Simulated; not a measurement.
# GdP: stress in a strained cell

GdP is deformed so: xy engineering shear strain of +3 %. What stress and forces result, by LAPW, PAW and all-electron datasets made for the crystal?

Computed with an electronic-structure code (DFT PBE, scalar-relativistic, unless a step's input says otherwise).

1 further run of the same task is left out (set aside as unsound or not needed).

### 1 The structure to begin with

The structure is cubic, space group Fm-3m (No. 225). Conventional cell: a = 5.733 Å, b = 5.733 Å, c = 5.733 Å, α = 90.00°, β = 90.00°, γ = 90.00°. Around Gd (site symmetry m-3m) lie 6 P at 2.87 Å. Around P (site symmetry m-3m) lie 6 Gd at 2.87 Å.

As a file:

```cif
data_structure
_symmetry_space_group_name_H-M 'P 1'
_symmetry_Int_Tables_number 1
_cell_length_a 4.0535
_cell_length_b 4.0535
_cell_length_c 4.0535
_cell_angle_alpha 60.000
_cell_angle_beta 60.000
_cell_angle_gamma 60.000
_cell_volume 47.10
loop_
_atom_site_label
_atom_site_type_symbol
_atom_site_fract_x
_atom_site_fract_y
_atom_site_fract_z
_atom_site_occupancy
Gd1 Gd 0.00000 0.00000 0.00000 1
P1 P 0.50000 0.50000 0.50000 1
```

Atoms are numbered in the order of the input: Gd1, P2.

### 2 The deformed structure

Space group Fm-3m before, Immm after.

### 3 All-electron LAPW

input.yaml

```yaml
crystal:
  lattice:
    - [0.0429943074, 2.8662871602, 2.8662871602]
    - [2.8662871602, 0.0429943074, 2.8662871602]
    - [2.9092814676, 2.9092814676, 0.0]
  atoms:
    - { symbol: Gd, position: [0.0, 0.0, 0.0], spin: 7.0 }
    - { symbol: P, position: [0.5, 0.5, 0.5] }
magnetization:
  spin_polarized: true
kpoints:
  mp_grid: { grid: [13, 13, 13] }
scf:
  occupations: { method: fermi_dirac, width: 0.08 }
hamiltonian:
  xc: pbe
  pseudopotentials: { kind: all_electron, lapw: { basis_error: 0.001 } }
output:
  forces: true
  stress: true
  eigenvalues: true
```

Command:

```console
$ dft run input.yaml --threads 1 --pin off --max-ram 3072MiB --backend cpu --events-out ev --progress --plain --runs-dir out
```

The log of the run, shortened:

```text
LAPW: plane waves up to 7.057 Å⁻¹, error target 1.0e-3 eV per atom; small_component_spin mean_spin; P in spheres of 1.211 Å, 13 of its electrons in bands, Dirac shells []; Gd in spheres of 1.655 Å, 34 of its electrons in bands, Dirac shells []
[...]
Pseudopotentials: kind: all_electron
Pseudopotential: Gd, LAPW, valence charge 34, Koelling and Harmon's equation, gaussian nucleus
Pseudopotential: P, LAPW, valence charge 13, Koelling and Harmon's equation, gaussian nucleus
Functional definition: PBE
[...]
Crystal: 2 atoms, lattice volume = 47.086 Å³
Basis set: ecut = 189.75887019875387 eV, 283 PW (Γ), FFT grids on a1−a2, a2, −a2+a3, exchange–correlation at level 2
Bands: 33, of which v1, the nominal top of the filled ones, is band 24 counted from 1 (23 counted from 0)
Symmetry: 8 space group operations
Space group: Immm (ITA 71), of the structure as read, at distance tolerance 3.6e-5 Å
Magnetic group: BNS 71.533 (UNI 631), of the structure as read, at distance tolerance 3.6e-5 Å
k-points: 343 of 2197
[...]
Starting moments: Σ|m| = 7 μB on 1 of 2 sites
[...]
SCF iter   1: F=—  HF=-316005.669680 eV  |F-HF|=—  |Δ(HF+E_count)|=         —  Δρ=1.94e-2 (↑1.61e-2 ↓1.94e-2)  dr2=1.25e0  dr2_m=1.30e-3  M=6.998 μB ∫|m|=7.113 μB  β_m=0.30  ethr=2.65e-3  ⟨swp⟩=2.0  Hψ=139359  notcnv=0
[...]
spin=Collinear: Kerker preconditioning applied to the charge; magnetization (m = ρ↑ − ρ↓) channel mixes plain (no charge-response kernel on spin).
[...]
the basis was enlarged: its passes take 28.4 MiB over the memory plan, 2 of 2 planned eigensolver slots
[...]
SCF iter  11: F=-316005.511372 eV  HF=-316005.511372 eV  |F-HF|=2.33e-10  |Δ(HF+E_count)|=   5.88e-9  Δρ=8.77e-7 (↑8.77e-7 ↓8.59e-7)  dr2=2.44e-9  dr2_m=4.30e-13  M=6.986 μB ∫|m|=7.140 μB  ethr=2.94e-11  ⟨swp⟩=2.3  Hψ=63941  notcnv=0
[...]
SCF converged after 11 iterations
Magnetization: 6.9864 μB (26.9932 up, 20.0068 down)
Absolute magnetization: 7.1399 μB (∫|ρ↑−ρ↓|)
Spin contamination: 0.0302 ħ² per cell (⟨S²⟩ above its minimum at these occupations)
Per-site moments (μB) at R_I (Å): [(7.011237947111837, 1.6549275594416126), (-0.07065045969790251, 1.2113595580473802)]
Free energy (F): -316005.511372 eV
[...]
E sigma→0 (E₀):  -316005.509297 eV
Entropy (-TS):   -0.004150 eV (-2.075 meV/atom)
Fermi energy:    12.848359 eV
[...]
--- Forces (eV/Å), atoms counted from 1 ---
  atom   1  Gd    -0.00000000     0.00000000     0.00000000
  atom   2  P      0.00000000    -0.00000000    -0.00000000
[...]
--- Stress (GPa, compression-positive) ---
        0.008244      -1.251273       0.000000
       -1.251273       0.008244      -0.000000
        0.000000      -0.000000      -0.021099
  P = ⅓ Tr σ = -0.0015 GPa (-0.015 kbar)
--- Band table (eV; the first three rows and the last of 686) ---
[...]
```

It took 2.4 min on 1 thread, shared host.

This run gives: pressure 0.00 GPa; no gap; spin moments Gd1 7.01, P2 -0.07 μB.

### 4 PAW on the default files

Changes to input.yaml since step 3:

```diff
@@ -16,3 +16,3 @@
   xc: pbe
-  pseudopotentials: { kind: all_electron, lapw: { basis_error: 0.001 } }
+  pseudopotentials: { kind: paw }
 output:
@@ -21 +21,6 @@
   eigenvalues: true
+  efg: { contact_densities: true }
+  write_density: true
+  write_potential: true
+  elf: true
+  volumetric_format: npy
```

Command:

```console
$ dft run input.yaml --threads 1 --pin off --max-ram 3072MiB --backend cpu --events-out ev --progress --plain --runs-dir out
```

The log of the run:

```text
Gd: output.efg is read without spin–orbit coupling, which moves field gradients at and beside such atoms by some per cent and up to a factor of two; PAW files take it under magnetization.noncollinear and magnetization.spin_orbit
Engine: dft
Pseudopotentials: kind: paw
Pseudopotential: Gd, paw, valence charge 18, recommended cutoff 420 eV (normal)
Pseudopotential: P, paw, valence charge 5, recommended cutoff 420 eV (normal)
Functional definition: PBE
  parameter kappa = 0.804
  parameter beta = 0.06672455060314922
  exchange = pbe_x(kappa = kappa, mu = beta*pi^2/3)
  correlation = pbe_c(beta = beta)
Crystal: 2 atoms, lattice volume = 47.086 Å³
Basis set: ecut = 420 eV, 933 PW (Γ), exchange–correlation on 60×60×60 points (8 copies of the dense FFT grid, shifted against one another)
Bands: 19, of which v1, the nominal top of the filled ones, is band 12 counted from 1 (11 counted from 0)
Symmetry: 8 space group operations
Space group: Immm (ITA 71), of the structure as read, at distance tolerance 3.6e-5 Å
Magnetic group: BNS 71.533 (UNI 631), of the structure as read, at distance tolerance 3.6e-5 Å
k-points: 343 of 2197
Non-local potential: Gd, projectors of the file, l = 0: 3, l = 1: 2, l = 2: 2, l = 3: 3
Non-local potential: P, projectors of the file, l = 0: 2, l = 1: 2, l = 2: 2
PAW form: soft (Blöchl's): semilocal exchange-correlation on the pseudo side does not see the compensation charge
PAW one-centre angular grid: Gd, 590 points (default); XC on 64 Gauss nodes
PAW one-centre angular grid: P, 110 points (default); XC on 64 Gauss nodes
Initial density: superposition of atomic densities (chi_scale 0.1, normalization cell, long waves kept (reshape's long-wave potential 0.00 eV rms))
Starting moments: Σ|m| = 7 μB on 1 of 2 sites
Initial wavefunctions: pseudopotential atomic-orbital guess
Functional: x = pbe(κ = 0.804, μ = 0.2195149727645171), c = pbe(β = 0.06672455060314922)
iter 1 solved again at ethr=1.56e-3 eV; its pass at ethr=3.10e-3 eV (dr2=3.58e-1 eV) is discarded
SCF iter   1: F=—  HF=-10090.811184 eV  |F-HF|=—  |Δ(HF+E_count)|=         —  Δρ=2.89e-2 (↑1.76e-2 ↓2.89e-2)  dr2=3.58e-1  dr2_m=1.61e-1  M=6.956 μB ∫|m|=6.995 μB  β_m=0.30  ethr=1.56e-3  ⟨swp⟩=1.0  Hψ=81962  notcnv=0
Mixer restart at iter 1: flushing history
preconditioner: auto → Kerker (q_TF=auto, 2.421 Å⁻¹)  [metal: Δε(μ)=0.039 eV  Ē_g=11.173 eV  σ=0.080 eV  W_gap=0.12  n_scr=14 (ndim 8)  ℏωp=24.8 eV  f_vac=0.000  D(μ)=0.39/eV (n_scr^D=0)]
spin=Collinear: Kerker preconditioning applied to the charge; magnetization (m = ρ↑ − ρ↓) channel mixes plain (no charge-response kernel on spin).
SCF iter   2: F=—  HF=-10090.897751 eV  |F-HF|=—  |Δ(HF+E_count)|=   8.66e-2  Δρ=2.42e-2 (↑1.32e-2 ↓2.42e-2)  dr2=2.47e-1  dr2_m=1.04e-1  M=6.969 μB ∫|m|=7.021 μB  β_m=0.52  ethr=1.55e-3  ⟨swp⟩=1.4  Hψ=13542  notcnv=0
SCF iter   3: F=—  HF=-10091.140813 eV  |F-HF|=—  |Δ(HF+E_count)|=   2.43e-1  Δρ=5.70e-3 (↑2.81e-3 ↓5.70e-3)  dr2=1.33e-2  dr2_m=5.55e-3  M=6.987 μB ∫|m|=7.109 μB  β_m=0.68  ethr=1.07e-3  ⟨swp⟩=3.0  Hψ=27012  notcnv=0
SCF iter   4: F=—  HF=-10091.151103 eV  |F-HF|=—  |Δ(HF+E_count)|=   1.03e-2  Δρ=1.85e-3 (↑1.85e-3 ↓9.03e-4)  dr2=3.33e-3  dr2_m=3.40e-4  M=6.986 μB ∫|m|=7.140 μB  β_m=0.62  ethr=5.77e-5  ⟨swp⟩=2.5  Hψ=30094  notcnv=0
SCF iter   5: F=—  HF=-10091.150557 eV  |F-HF|=—  |Δ(HF+E_count)|=         —  Δρ=5.30e-4 (↑3.85e-4 ↓5.30e-4)  dr2=4.59e-4  dr2_m=1.55e-5  M=6.987 μB ∫|m|=7.140 μB  β_m=0.62  ethr=1.45e-5  ⟨swp⟩=2.0  Hψ=22490  notcnv=0
Mixer restart at iter 5: flushing history
SCF iter   6: F=—  HF=-10091.150581 eV  |F-HF|=—  |Δ(HF+E_count)|=   2.40e-5  Δρ=3.43e-4 (↑3.43e-4 ↓2.65e-4)  dr2=9.56e-5  dr2_m=4.83e-6  M=6.987 μB ∫|m|=7.140 μB  β_m=0.74  ethr=2.00e-6  ⟨swp⟩=2.3  Hψ=20689  notcnv=0
SCF iter   7: F=—  HF=-10091.150691 eV  |F-HF|=—  |Δ(HF+E_count)|=   1.10e-4  Δρ=1.25e-4 (↑1.10e-4 ↓1.25e-4)  dr2=1.92e-5  dr2_m=1.16e-6  M=6.987 μB ∫|m|=7.141 μB  β_m=0.81  ethr=4.16e-7  ⟨swp⟩=2.3  Hψ=21420  notcnv=0
SCF iter   8: F=—  HF=-10091.150709 eV  |F-HF|=—  |Δ(HF+E_count)|=   1.78e-5  Δρ=1.00e-4 (↑2.59e-5 ↓1.00e-4)  dr2=7.29e-6  dr2_m=7.78e-7  M=6.986 μB ∫|m|=7.141 μB  β_m=0.91  ethr=8.33e-8  ⟨swp⟩=2.0  Hψ=20951  notcnv=0
SCF iter   9: F=—  HF=-10091.150709 eV  |F-HF|=—  |Δ(HF+E_count)|=   6.06e-7  Δρ=7.07e-6 (↑5.16e-6 ↓7.07e-6)  dr2=2.49e-8  dr2_m=7.67e-9  M=6.987 μB ∫|m|=7.141 μB  β_m=0.92  ethr=3.17e-8  ⟨swp⟩=2.0  Hψ=20877  notcnv=0
SCF iter  10: F=-10091.150709 eV  HF=-10091.150709 eV  |F-HF|=2.07e-9  |Δ(HF+E_count)|=   2.97e-8  Δρ=2.30e-6 (↑1.98e-6 ↓2.30e-6)  dr2=1.41e-8  dr2_m=4.83e-11  M=6.987 μB ∫|m|=7.141 μB  ethr=1.08e-10  ⟨swp⟩=8.9  Hψ=95869  notcnv=0
SCF 1 converged in 10 iterations: F = -10091.150709 eV  dr2 = 1.41e-8
  Residual-converged pass: ⟨swp⟩=1.1  Hψ=15833  notcnv=0  max |occ|·‖R‖ = 7.1e-9 eV (tolerance 1.0e-8 eV)  dr2=1.41e-8  dr2_m=4.83e-11  dr2_onsite=7.55e-10  max |Δocc| = 2.5e-11
SCF converged after 10 iterations
Magnetization: 6.9865 μB (14.9933 up, 8.0067 down)
Absolute magnetization: 7.1406 μB (∫|ρ↑−ρ↓|, with the PAW one-centre terms)
Spin contamination: 0.0305 ħ² per cell (⟨S²⟩ above its minimum at these occupations)
Per-site moments (μB) at R_I (Å): [(6.934983115310503, 1.1823434535825001), (-0.07432660734533994, 1.1823434535825001)]
Free energy (F): -10091.150709 eV
Harris-Foulkes:  -10091.150709 eV  (|F-HF|=2.07e-9)
Internal energy: -10091.146560 eV  (E = F + TS)
E sigma→0 (E₀):  -10091.148635 eV
Entropy (-TS):   -0.004149 eV (-2.075 meV/atom)
Fermi energy:    11.035265 eV
--- Per-component energies (eV) ---
  E_band       = -15.535982
  E_kinetic    = 474.144372
  E_local      = -2247.761526  (includes V_loc(G=0)·N_el)
  E_nonlocal   = 321.978651
  E_hartree    = 931.155861
  E_xc         = -296.236533
  E_vxc        = -315.586210  (∫ρ·V_xc dr)
  E_paw        = -7018.259317  (= ΣΔE_a)
  E_vpaw       = -110.624623  (= ΣTr[D̂ρ^β])
  E_aug_tail   = 0.000003  (compensation charges beyond the density's cutoff)
  E_ewald      = -2256.168071
  E_smearing   = -0.004149  (= −TS)
  E_closure    = 0.000000  (closes the sum)
  Σ components = -10091.150709   (vs F -10091.150709, Δ=0.00e0)
--- Forces (eV/Å), atoms counted from 1 ---
  atom   1  Gd    -0.00000000    -0.00000000    -0.00000000
  atom   2  P      0.00000000     0.00000000    -0.00000000
  max |Σ_I F_I| component: 1.48e-30 eV/Å
--- Stress (GPa, compression-positive) ---
        0.013629      -1.250606       0.000000
       -1.250606       0.013629      -0.000000
        0.000000      -0.000000      -0.015659
  P = ⅓ Tr σ = 0.0039 GPa (0.039 kbar)
--- PAW observables at the nuclei: V_zz in 10²¹ V/m², potentials from the cell's mean, atoms counted from 1 ---
  atom   1  Gd V_zz =    +0.443157   η = 0.8273   by run symmetry: allowed
            electrostatic potential = -11775.663836 V   contact ρ = 3982644.396030 e/Å³   contact ρ_s (e/Å³): all electrons +6.032122, valence +77.136226
  atom   2  P  V_zz =    +0.042163   η = 0.7571   by run symmetry: allowed
            electrostatic potential = -1499.758319 V   contact ρ = 16019.539595 e/Å³   contact ρ_s (e/Å³): all electrons -0.586707, valence -0.542351
--- Band table (eV; the first three rows and the last of 686) ---
  k-point 0 ↑: bands = ["-33.4819", "-10.8036", "-10.8002", "-10.7958", "0.7770", "6.8723", "6.8787", "6.8859", "6.9347", "7.0175", "7.0176", "7.0176", "11.6208", "11.6981", "11.7883", "12.2044", "12.3240", "12.4841", "13.1214"]
  k-point 1 ↑: bands = ["-33.4812", "-10.8197", "-10.8026", "-10.7975", "0.8521", "6.8705", "6.8822", "6.8907", "6.9366", "7.0140", "7.0141", "7.0177", "10.9795", "11.2094", "11.3318", "12.4466", "12.6313", "12.6345", "13.6131"]
  k-point 2 ↑: bands = ["-33.4791", "-10.8667", "-10.8064", "-10.8022", "1.0674", "6.8623", "6.8960", "6.9047", "6.9419", "7.0045", "7.0050", "7.0181", "9.9835", "10.5291", "10.6581", "12.7614", "12.9372", "12.9488", "14.5970"]
  k-point 342 ↓: bands = ["-30.3988", "-8.8724", "-8.6910", "-8.6852", "1.7428", "9.0127", "10.0450", "10.1429", "11.1517", "12.1499", "12.1662", "12.1956", "12.1978", "12.2298", "12.5645", "12.7038", "15.3398", "16.1975", "17.0693"]
```

Wall time 44 s (1 thread, shared host).

In short: pressure 0.00 GPa; no gap; spin moments Gd1 6.93, P2 -0.07 μB.

The fields are shown in the conventional cell of this run's space group, carried over from its grid by interpolation.

Density in a lattice plane of the grid's cell (edges 3.99 and 5.73 Å, at 0.000 of the third edge), which holds Gd and P.

Values in e/Å³, 12 rows by 8 columns:
```
 7.38  3.42  0.40  0.09  0.07  0.09  0.40  3.42
 0.95  0.50  0.12  0.06  0.05  0.06  0.12  0.50
 0.28  0.20  0.10  0.06  0.05  0.06  0.10  0.20
 0.53  0.40  0.19  0.08  0.05  0.08  0.19  0.40
 0.52  0.67  0.36  0.13  0.07  0.13  0.36  0.67
 0.05  0.55  0.46  0.16  0.08  0.16  0.46  0.55
 0.52  0.67  0.36  0.13  0.07  0.13  0.36  0.67
 0.53  0.40  0.19  0.08  0.05  0.08  0.19  0.40
 0.28  0.20  0.10  0.06  0.05  0.06  0.10  0.20
 0.95  0.50  0.12  0.06  0.05  0.06  0.12  0.50
 7.38  3.42  0.40  0.09  0.07  0.09  0.40  3.42
13.69  6.97  0.72  0.11  0.08  0.11  0.72  6.97
```
Columns run along the first of these edges and rows up along the second, over one cell in 8 and 12 even steps from the bottom left corner. Atoms in the plane (fractional): Gd at (0.00, 0.00), P at (0.00, 0.50).

ELF in the same plane.

Values, 12 rows by 8 columns:
```
0.78 0.81 0.32 0.06 0.13 0.06 0.32 0.81
0.60 0.37 0.06 0.06 0.11 0.06 0.06 0.37
0.31 0.28 0.22 0.13 0.10 0.13 0.22 0.28
0.83 0.81 0.70 0.32 0.12 0.32 0.70 0.81
0.32 0.72 0.82 0.48 0.14 0.48 0.82 0.72
0.04 0.36 0.83 0.54 0.16 0.54 0.83 0.36
0.32 0.72 0.82 0.48 0.14 0.48 0.82 0.72
0.83 0.81 0.70 0.32 0.12 0.32 0.70 0.81
0.31 0.28 0.22 0.13 0.10 0.13 0.22 0.28
0.60 0.37 0.06 0.06 0.11 0.06 0.06 0.37
0.78 0.81 0.32 0.06 0.13 0.06 0.32 0.81
0.07 0.80 0.53 0.07 0.14 0.07 0.53 0.80
```
Columns run along the first of these edges and rows up along the second, over one cell in 8 and 12 even steps from the bottom left corner. Atoms in the plane (fractional): Gd at (0.00, 0.00), P at (0.00, 0.50).

Both are smooth fields of the valence electrons: close to the nuclei they are not physical.

Spin density (up less down) in a lattice plane of the grid's cell (edges 3.99 and 5.73 Å, at 0.000 of the third edge), which holds Gd and P.

Ten even steps from '0' (-0.02 e/Å³) to '9' (15.40 e/Å³):
```
6410000000000014
1100000000000001
0000000000000000
0000000000000000
0000000000000000
0000000000000000
0000000000000000
0000000000000000
0000000000000000
0000000000000000
0000000000000000
0000000000000000
0000000000000000
0000000000000000
0000000000000000
0000000000000000
0000000000000000
1100000000000001
6410000000000014
9720000000000027
```
Columns run along the first of these edges and rows up along the second, over one cell in 16 and 20 even steps from the bottom left corner. Atoms in the plane (fractional): Gd at (0.00, 0.00), P at (0.00, 0.50).

Maxima of ELF outside the ion cores: 0.84 in the shell around P, 0.9 Å from P.

(Continued in part 2 of 2.)
